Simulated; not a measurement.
# Al3GaN4 (superlattice of 2 GaN and 6 AlN bilayers): relaxing cell and atoms and single point

The task, for Al3GaN4 (superlattice of 2 GaN and 6 AlN bilayers): 3 runs in a chain (relaxing cell and atoms and single point).

Program: an electronic-structure code. Level of theory: DFT PBE, scalar-relativistic, plane waves, PAW, and further levels as typed in the inputs. These are calculated values, not measurements.

## 1. The structure to begin with

It takes space group P3m1 (No. 156, trigonal). Conventional cell: a = 3.130 Å, b = 3.130 Å, c = 20.120 Å, α = 90.00°, β = 90.00°, γ = 120.00°. Al (site symmetry 3m) is surrounded by 4 N at 1.90 to 1.92 Å. Around Al (site symmetry 3m) lie 4 N at 1.90 Å. Ga (site symmetry 3m) is surrounded by 4 N at 1.90 to 1.95 Å. Ga (site symmetry 3m) has 4 N at 1.92 to 1.95 Å as nearest neighbours. Only part of the 16 independent sites is listed.

Structure file:

```xyz
16
Lattice="3.1298 0.0000 0.0000 -1.5649 2.7105 0.0000 0.0000 0.0000 20.1200" Properties=species:S:1:pos:R:3 pbc="T T T"
Al    0.0000    1.8070    5.1800
Al    1.5649    0.9035    7.6700
Al    0.0000    1.8070   10.1600
Al    1.5649    0.9035   12.6500
Al    0.0000    1.8070   15.1400
Al    1.5649    0.9035   17.6300
Ga    0.0000    1.8070    0.0000
Ga    1.5649    0.9035    2.5900
N     0.0000    1.8070    1.9500
N     1.5649    0.9035    4.5400
N     0.0000    1.8070    7.0800
N     1.5649    0.9035    9.5700
N     0.0000    1.8070   12.0600
N     1.5649    0.9035   14.5500
N     0.0000    1.8070   17.0400
N     1.5649    0.9035   19.5300
```

## 2. Relaxing cell and atoms: Al3GaN4 (superlattice of 2 GaN and 6 AlN bilayers), no spin

File input.yaml:

```yaml
crystal:
  lattice:
    - [3.1298, 0.0, 0.0]
    - [-1.5649, 2.7104863088, 0.0]
    - [0.0, 0.0, 20.12]
  atoms:
    - { symbol: Al, position: [0.3333333333, 0.6666666667, 0.25745527] }
    - { symbol: Al, position: [0.6666666667, 0.3333333333, 0.38121272] }
    - { symbol: Al, position: [0.3333333333, 0.6666666667, 0.50497018] }
    - { symbol: Al, position: [0.6666666667, 0.3333333333, 0.62872763] }
    - { symbol: Al, position: [0.3333333333, 0.6666666667, 0.75248509] }
    - { symbol: Al, position: [0.6666666667, 0.3333333333, 0.87624254] }
    - { symbol: Ga, position: [0.3333333333, 0.6666666667, 0.0] }
    - { symbol: Ga, position: [0.6666666667, 0.3333333333, 0.12872763] }
    - { symbol: "N", position: [0.3333333333, 0.6666666667, 0.09691849] }
    - { symbol: "N", position: [0.6666666667, 0.3333333333, 0.22564612] }
    - { symbol: "N", position: [0.3333333333, 0.6666666667, 0.35188867] }
    - { symbol: "N", position: [0.6666666667, 0.3333333333, 0.47564612] }
    - { symbol: "N", position: [0.3333333333, 0.6666666667, 0.59940358] }
    - { symbol: "N", position: [0.6666666667, 0.3333333333, 0.72316103] }
    - { symbol: "N", position: [0.3333333333, 0.6666666667, 0.84691849] }
    - { symbol: "N", position: [0.6666666667, 0.3333333333, 0.97067594] }
scf:
  occupations: { method: fixed }
  n_extra_bands: 4
output:
  forces: true
  stress: true
  eigenvalues: true
hamiltonian:
  xc: pbe
  pseudopotentials: { kind: paw, paw: { folder: soft_1 } }
kpoints:
  mp_grid: { grid: [8, 8, 2] }
relax:
  f_tol: 0.005
  max_steps: 60
  cell: { stress_tol: 0.03, fix: [a, b, gamma] }
```

The run is started by

```bash
$ dft run input.yaml --threads 8 --pin off --max-ram 24576MiB --backend cpu --events-out ev --progress --plain --runs-dir out
```

Output:

```text
Warning: RAYON_NUM_THREADS=8 ignored (pool sized by the plan → 8); use --threads N
scf.n_extra_bands = 4 over 42 filled bands (N_el = 84.0): the run solves 46 bands
Engine: dft, x86_64-unknown-linux-gnu
Pseudopotentials: kind: paw
Pseudopotential: Al, paw, valence charge 3, recommended cutoff 420 eV (normal), <dir>
Pseudopotential: Ga, paw, valence charge 13, recommended cutoff 420 eV (normal), <dir>
Pseudopotential: N, paw, valence charge 5, recommended cutoff 420 eV (normal), <dir>
Functional definition: PBE
  parameter kappa = 0.804
  parameter beta = 0.06672455060314922
  exchange = pbe_x(kappa = kappa, mu = beta*pi^2/3)
  correlation = pbe_c(beta = beta)
Crystal: 16 atoms, lattice volume = 170.684 Å³
Basis set: ecut = 420 eV, 3331 PW (Γ), exchange–correlation on 48×48×270 points (8 copies of the dense FFT grid, shifted against one another)
Bands: 46, of which v1, the nominal top of the filled ones, is band 42 counted from 1 (41 counted from 0)
Symmetry: 6 space group operations
Space group: P3m1 (ITA 156), of the structure as read, at distance tolerance 5.5e-5 Å
k-points: 20 of 128 (time reversal used)
Non-local potential: Al, projectors of the file, l = 0: 2, l = 1: 2, l = 2: 1
Non-local potential: Ga, projectors of the file, l = 0: 2, l = 1: 2, l = 2: 3, l = 3: 1
Non-local potential: N, projectors of the file, l = 0: 2, l = 1: 2, l = 2: 1
PAW form: soft (Blöchl's): semilocal exchange-correlation on the pseudo side does not see the compensation charge
PAW one-centre angular grid: Al, 110 points (default); XC on 64 Gauss nodes
PAW one-centre angular grid: Ga, 590 points (default); XC on 64 Gauss nodes
PAW one-centre angular grid: N, 110 points (default); XC on 64 Gauss nodes
Initial density: superposition of atomic densities (chi_scale 0.1, normalization cell, long waves of neutral atoms (reshape's long-wave potential 4.56 eV rms, cloud 1.93 Å wide))
Initial wavefunctions: pseudopotential atomic-orbital guess
Functional: x = pbe(κ = 0.804, μ = 0.2195149727645171), c = pbe(β = 0.06672455060314922)
SCF iter   1: F=—  HF=-13891.018348 eV  |F-HF|=—  |Δ(HF+E_count)|=         —  Δρ=1.34e-1  dr2=3.31e1  ethr=3.10e-3  ⟨swp⟩=5.0  Hψ=3372  notcnv=0  defer=24
preconditioner: auto → Resta (q_TF=auto, 2.424 Å⁻¹)  ε∞=4.6  [insulator: Δε(μ)=3.790 eV  Ē_g=13.813 eV  n_scr=44 (ndim 8)  ℏωp=26.0 eV  f_vac=0.000  ε∞_Penn≈4.6]
SCF iter   2: F=—  HF=-13881.723458 eV  |F-HF|=—  |Δ(HF+E_count)|=    9.29e0  Δρ=4.76e-2  dr2=2.44e0  ethr=3.10e-3  ⟨swp⟩=3.8  Hψ=2306  notcnv=0  defer=23
SCF iter   3: F=—  HF=-13881.229701 eV  |F-HF|=—  |Δ(HF+E_count)|=   4.94e-1  Δρ=2.28e-2  dr2=5.84e-1  ethr=2.90e-3  ⟨swp⟩=1.2  Hψ=1024  notcnv=0  defer=15
SCF iter   4: F=—  HF=-13881.169151 eV  |F-HF|=—  |Δ(HF+E_count)|=   6.06e-2  Δρ=2.94e-3  dr2=1.07e-2  ethr=6.95e-4  ⟨swp⟩=3.0  Hψ=1785  notcnv=0  defer=39
SCF iter   5: F=—  HF=-13881.178185 eV  |F-HF|=—  |Δ(HF+E_count)|=   9.03e-3  Δρ=1.65e-3  dr2=4.24e-3  ethr=1.28e-5  ⟨swp⟩=3.1  Hψ=1840  notcnv=0  defer=40
SCF iter   6: F=—  HF=-13881.177256 eV  |F-HF|=—  |Δ(HF+E_count)|=   9.29e-4  Δρ=3.11e-4  dr2=1.47e-4  ethr=5.05e-6  ⟨swp⟩=2.4  Hψ=1820  notcnv=0  defer=40
SCF iter   7: F=—  HF=-13881.177370 eV  |F-HF|=—  |Δ(HF+E_count)|=   1.14e-4  Δρ=1.18e-4  dr2=2.50e-5  ethr=1.75e-7  ⟨swp⟩=2.0  Hψ=1810  notcnv=0  defer=39
SCF iter   8: F=—  HF=-13881.177522 eV  |F-HF|=—  |Δ(HF+E_count)|=   1.52e-4  Δρ=9.12e-5  dr2=1.22e-5  ethr=2.98e-8  ⟨swp⟩=2.0  Hψ=1760  notcnv=0  defer=25
SCF iter   9: F=—  HF=-13881.177517 eV  |F-HF|=—  |Δ(HF+E_count)|=   4.24e-6  Δρ=1.32e-5  dr2=1.85e-7  ethr=1.45e-8  ⟨swp⟩=2.0  Hψ=1760  notcnv=0  defer=25
SCF iter  10: F=-13881.177518 eV  HF=-13881.177518 eV  |F-HF|=3.12e-8  |Δ(HF+E_count)|=   1.85e-7  Δρ=6.12e-6  dr2=5.17e-8  ethr=1.19e-10  ⟨swp⟩=9.2  Hψ=4582  notcnv=0
SCF 1 converged in 10 iterations: F = -13881.177518 eV  dr2 = 5.17e-8
relax step   1: F+E_penalty+E_count = -13881.17751757 eV  Δ(F+E_penalty+E_count) = +0.000e0 eV  max|allowed force component| = 1.076e0 eV/Å  Δτ_max = 0.0000 Å  P = +4.721 GPa  Ω = 170.684 Å³  fix = [a, b, gamma]  reactions: a +4.571, b +4.571 GPa  (10 SCF iters, dr2 threshold 1.00e-7 eV, accepted)
[... from here on, the SCF cycles and remarks between the steps are left out ...]
relax step   2: F+E_penalty+E_count = -13881.27886188 eV  Δ(F+E_penalty+E_count) = -1.013e-1 eV  max|allowed force component| = 3.506e-1 eV/Å  Δτ_max = 0.0561 Å  P = +2.862 GPa  Ω = 172.173 Å³  energy of the carried Pulay correction = -2.541e-3 eV  fix = [a, b, gamma]  reactions: a +3.449, b +3.449 GPa  (7 SCF iters, dr2 threshold 1.60e-6 eV, accepted)
relax step   3: F+E_penalty+E_count = -13881.28601195 eV  Δ(F+E_penalty+E_count) = -7.150e-3 eV  max|allowed force component| = 3.087e-2 eV/Å  Δτ_max = 0.0169 Å  P = +2.049 GPa  Ω = 172.875 Å³  energy of the carried Pulay correction = -3.731e-3 eV  fix = [a, b, gamma]  reactions: a +3.025, b +3.025 GPa  (6 SCF iters, dr2 threshold 1.60e-6 eV, accepted)
relax step   4: F+E_penalty+E_count = -13881.28610828 eV  Δ(F+E_penalty+E_count) = -9.633e-5 eV  max|allowed force component| = 1.017e-2 eV/Å  Δτ_max = 0.0016 Å  P = +2.053 GPa  Ω = 172.875 Å³  energy of the carried Pulay correction = -3.730e-3 eV  fix = [a, b, gamma]  reactions: a +3.065, b +3.065 GPa  (5 SCF iters, dr2 threshold 5.95e-8 eV, accepted)
relax step   5: F+E_penalty+E_count = -13881.28610159 eV  Δ(F+E_penalty+E_count) = +6.689e-6 eV  max|allowed force component| = 8.571e-3 eV/Å  Δτ_max = 0.0006 Å  P = +2.048 GPa  Ω = 172.880 Å³  energy of the carried Pulay correction = -3.739e-3 eV  fix = [a, b, gamma]  reactions: a +3.075, b +3.075 GPa  (5 SCF iters, dr2 threshold 6.46e-9 eV, accepted)
relax step   6: F+E_penalty+E_count = -13881.28610728 eV  Δ(F+E_penalty+E_count) = -5.688e-6 eV  max|allowed force component| = 3.785e-4 eV/Å  Δτ_max = 0.0003 Å  P = +2.049 GPa  Ω = 172.879 Å³  energy of the carried Pulay correction = -3.737e-3 eV  fix = [a, b, gamma]  reactions: a +3.074, b +3.074 GPa  (5 SCF iters, dr2 threshold 4.59e-9 eV, accepted)
relax step   7: F+E_penalty+E_count = -13881.29043137 eV  Δ(F+E_penalty+E_count) = -4.324e-3 eV  max|allowed force component| = 5.700e-4 eV/Å  Δτ_max = 0.0000 Å  P = +2.094 GPa  Ω = 172.879 Å³  fix = [a, b, gamma]  reactions: a +3.100, b +3.100 GPa  stress off target by 8.35e-2 GPa on what of the cell is left free  SCF on the basis re-selected at this cell (its energy is not comparable with the rows above)  (6 SCF iters)
relax step   8: F+E_penalty+E_count = -13881.29037368 eV  Δ(F+E_penalty+E_count) = +5.769e-5 eV  max|allowed force component| = 8.717e-4 eV/Å  Δτ_max = 0.0002 Å  P = +2.050 GPa  Ω = 172.919 Å³  energy of the carried Pulay correction = -6.778e-5 eV  fix = [a, b, gamma]  reactions: a +3.076, b +3.076 GPa  (4 SCF iters, dr2 threshold 1.74e-8 eV, accepted)
relax step   9: F+E_penalty+E_count = -13881.29044710 eV  Δ(F+E_penalty+E_count) = -7.342e-5 eV  max|allowed force component| = 8.603e-4 eV/Å  Δτ_max = 0.0000 Å  P = +2.050 GPa  Ω = 172.919 Å³  fix = [a, b, gamma]  reactions: a +3.076, b +3.076 GPa  stress off target by 3.47e-3 GPa on what of the cell is left free  SCF on the basis re-selected at this cell (its energy is not comparable with the rows above)  (6 SCF iters)
basis re-selected at this cell: Δ(F+E_penalty+E_count) = -7.342e-5 eV, ΔP = +0.000 GPa vs the last step (what re-selecting the basis moved, of the pressure what is left beyond the Pulay correction that the steps carried, after the strain that the cell walked since its last selection, with what the two solves' SCF thresholds leave and, on support functions, any second-order correction that the steps lacked; it is no measure of the basis error at this ecutwfc). This SCF's stress stands 3.47e-3 GPa from its target on what of the cell is left free (relax.cell.stress_tol is 3.00e-2 GPa) and its largest allowed force component is 8.60e-4 eV/Å (relax.f_tol is 5.00e-3 eV/Å): within both
SCF converged after 6 iterations
Free energy (F): -13881.290447 eV
Harris-Foulkes:  -13881.290447 eV  (|F-HF|=1.64e-11)
Internal energy: -13881.290447 eV  (E = F + TS)
E sigma→0 (E₀):  -13881.290447 eV
Fermi energy:    8.072662 eV
--- Per-component energies (eV) ---
  E_band       = 46.078666
  E_kinetic    = 1418.320251
  E_local      = -11897.827205  (includes V_loc(G=0)·N_el)
  E_nonlocal   = 157.262763
  E_hartree    = 6143.702584
  E_xc         = -838.080568
  E_vxc        = -902.719227  (∫ρ·V_xc dr)
  E_paw        = -7835.918799  (= ΣΔE_a)
  E_vpaw       = -1016.369700  (= ΣTr[D̂ρ^β])
  E_aug_tail   = 0.006660  (compensation charges beyond the density's cutoff)
  E_ewald      = -1028.756133
  E_smearing   = -0.000000  (= −TS)
  E_closure    = 0.000000  (closes the sum)
  Σ components = -13881.290447   (vs F -13881.290447, Δ=0.00e0)
--- Forces (eV/Å), atoms counted from 1 ---
  atom   1  Al     0.00000000     0.00000000    -0.00040969
  atom   2  Al     0.00000000    -0.00000000     0.00064636
  atom   3  Al     0.00000000     0.00000000     0.00024257
  atom   4  Al     0.00000000    -0.00000000     0.00009776
  atom   5  Al    -0.00000000     0.00000000    -0.00008319
  atom   6  Al     0.00000000    -0.00000000    -0.00021904
  atom   7  Ga     0.00000000    -0.00000000     0.00014617
  atom   8  Ga     0.00000000     0.00000000    -0.00016931
  atom   9  N      0.00000000     0.00000000     0.00010489
  atom  10  N      0.00000000    -0.00000000     0.00086029
  atom  11  N      0.00000000     0.00000000    -0.00067364
  atom  12  N     -0.00000000    -0.00000000    -0.00024626
  atom  13  N      0.00000000     0.00000000    -0.00011594
  atom  14  N     -0.00000000     0.00000000     0.00003829
  atom  15  N      0.00000000     0.00000000     0.00027745
  atom  16  N     -0.00000000     0.00000000    -0.00049701
  max |Σ_I F_I| component: 3.05e-7 eV/Å
--- Stress (GPa, compression-positive) ---
        3.076426       0.000000       0.000000
        0.000000       3.076426       0.000000
        0.000000       0.000000      -0.003471
  P = ⅓ Tr σ = 2.0498 GPa (20.498 kbar)
--- Band table (eV; the first three rows and the last of 20) ---
  k-point 0: bands = ["-7.7541", "-7.4482", "-7.3526", "-7.0555", "-6.8344", "-6.4275", "-5.9866", "-5.5921", "-5.3802", "-5.3802", "-5.2079", "-5.2079", "-5.1017", "-5.1017", "-5.0876", "-4.9287", "-4.9287", "-4.3368", "1.3420", "2.1895", "2.4609", "4.1669", "4.2171", "6.1927", "6.4835", "6.6589", "6.6589", "6.8032", "6.8032", "6.9229", "6.9229", "7.0646", "7.0646", "7.1861", "7.1861", "7.3377", "7.3377", "7.6272", "7.6272", "7.6400", "8.0727", "8.0727", "10.9294", "12.1581", "12.2838", "13.1003"]
[... 3 lines left out ...]
--- Relaxed structure (7 steps of the walk, 7 accepted, 2 SCFs on fresh bases) ---
  F+E_penalty+E_count = -13881.29044710 eV   max|allowed force component| = 8.603e-4 eV/Å   (the final SCF, on the basis selected at the relaxed cell)
  cell:  # Å, volume = 172.9191 Å³
    - [3.129800000020475, -2.7963999746536217e-98, 1.5169979935606464e-18]
    - [-1.5649000000102375, 2.710486308782268, -7.584989967803227e-19]
    - [9.752060716416554e-18, 3.72566037769676e-33, 20.38351626205129]
  atoms:
    - { symbol: Al, position: [0.3333333333333333, 0.6666666666666666, 0.2583278549624783] }
    - { symbol: Al, position: [0.6666666666666666, 0.3333333333333333, 0.38160094930119093] }
    - { symbol: Al, position: [0.3333333333333333, 0.6666666666666666, 0.5048036101568234] }
    - { symbol: Al, position: [0.6666666666666666, 0.3333333333333333, 0.6280078137100397] }
    - { symbol: Al, position: [0.3333333333333333, 0.6666666666666666, 0.7512168487476837] }
    - { symbol: Al, position: [0.6666666666666666, 0.3333333333333333, 0.8743166579408361] }
    - { symbol: Ga, position: [0.3333333333333333, 0.6666666666666666, 0.0015954937473646338] }
    - { symbol: Ga, position: [0.6666666666666666, 0.3333333333333333, 0.13186435871680108] }
    - { symbol: N, position: [0.3333333333333333, 0.6666666666666666, 0.09861609569508994] }
    - { symbol: N, position: [0.6666666666666666, 0.3333333333333333, 0.22930466478533817] }
    - { symbol: N, position: [0.3333333333333333, 0.6666666666666666, 0.3520765731701863] }
    - { symbol: N, position: [0.6666666666666666, 0.3333333333333333, 0.47528597821686397] }
    - { symbol: N, position: [0.3333333333333333, 0.6666666666666666, 0.5984873046600169] }
    - { symbol: N, position: [0.6666666666666666, 0.3333333333333333, 0.7216897451698217] }
    - { symbol: N, position: [0.3333333333333333, 0.6666666666666666, 0.8449032356911768] }
    - { symbol: N, position: [0.6666666666666666, 0.3333333333333333, 0.9679823153282888] }
```

Run time: 10 s. Hardware: 8 threads of Intel Xeon 6975P-C (Granite Rapids), shared host; peak memory 0.78 GiB.

The steps of the relaxation:

| step | E - E(step 1) (eV/cell) | largest force component (eV/Å) | pressure (GPa) | volume (Å³) |
| --- | --- | --- | --- | --- |
| 1 | 0.0000 | 1.0759 | 4.72 | 170.68 |
| 2 | -0.1013 | 0.3506 | 2.86 | 172.17 |
| 3 | -0.1085 | 0.0309 | 2.05 | 172.88 |
| 4 | -0.1086 | 0.0102 | 2.05 | 172.87 |
| 5 | -0.1086 | 0.0086 | 2.05 | 172.88 |
| 6 | -0.1086 | 0.0004 | 2.05 | 172.88 |
| 7 | -0.1129 | 0.0006 | 2.09 | 172.88 |
| 8 | -0.1129 | 0.0009 | 2.05 | 172.92 |
| 9 | -0.1129 | 0.0009 | 2.05 | 172.92 |

Step 1 is the start. Steps 7, 9 each repeat the geometry before them on a plane-wave basis chosen anew, so the energy can jump there without any move.

|  | before | after | change |
| --- | --- | --- | --- |
| a (Å) | 3.130 | 3.130 | 0.0 % |
| b (Å) | 3.130 | 3.130 | 0.0 % |
| c (Å) | 20.120 | 20.384 | +1.3 % |
| volume (Å³/atom) | 10.67 | 10.81 | +1.3 % |
| shortest distance (Å) | 1.900 | 1.901 | +0.1 % |
| space group (0.01 Å) | P3m1 | P3m1 | same |

Forces and stress were held to the start's 6 operations: a distortion of lower symmetry was not tested.

(Continued in part 2 of 2.)
